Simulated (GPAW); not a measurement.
Write an ASE script for GPAW 26.7.0 that does the following.

| Property | Result |
| --- | --- |
| Task | relaxation of cell and atoms |
| Functional | PW91 |
| Potentials or basis | PAW data sets generated in the run's folder for this functional |
| Cutoff | 600 eV |
| Basis | pw |
| k mesh | 8 × 8 × 8 |
| Occupations | fermi-dirac, width 0.05 eV |
| Spin | no spin polarisation |
| Maxiter | 150 |
| Optimizer | BFGS |
| Fmax | 0.02 eV/Å |
| Max steps | 60 |

The structure of NbSi lies in NbSi.xyz:

```xyz
2
Lattice="0.0000000000 2.5738300000 2.5738300000 2.5738300000 0.0000000000 2.5738300000 2.5738300000 2.5738300000 0.0000000000" Properties=species:S:1:pos:R:3 pbc="T T T"
Nb     0.0000000000      0.0000000000      0.0000000000
Si     2.5738300000      2.5738300000      2.5738300000
```

The cell was built by a generator and needn't be a form met in nature.

The input as run:

run.py

```python
from ase.filters import FrechetCellFilter
from ase.io import read, write
from ase.optimize import BFGS
from gpaw import GPAW, PW, setup_paths

setup_paths.insert(0, '.')

atoms = read('NbSi.xyz')

calc = GPAW(mode=PW(600),
            xc='GGA_X_PW91+GGA_C_PW91',
            kpts={'size': (8, 8, 8), 'gamma': True},
            occupations={'name': 'fermi-dirac', 'width': 0.05},
            nbands=19,
            convergence={'density': 1e-05, 'energy': 1e-05},
            maxiter=150,
            txt='gpaw.txt')
atoms.calc = calc
opt = BFGS(FrechetCellFilter(atoms), trajectory='relax.traj', logfile='-')
done = opt.run(fmax=0.02, steps=60)
calc.write('gs.gpw')
write('result.traj', atoms)
print('Converged:', done)
print('Cell:', atoms.cell.cellpar().round(4))
print('Volume:', round(atoms.get_volume(), 4))
print(atoms.get_scaled_positions().round(5))
```

Potentials or basis: PAW data sets generated in the run's folder for this functional, pw.

Run with:

```bash
$ gpaw-setup -f GGA_X_PW91+GGA_C_PW91 Nb Si
$ OMP_NUM_THREADS=1 python run.py
```

It gave:

| Quantity | Value |
| --- | --- |
| Pressure after relaxing | 0.1 GPa |
| Band gap on the k mesh | none (metal or under the smearing width) |

Caveat: the relaxation stopped at its first step, so nothing moved; the real-space grid changes only in steps as the cell moves.

Run time: 21 s on 1 thread of Arm Neoverse V1 (shared host), peak memory 0.15 GiB.
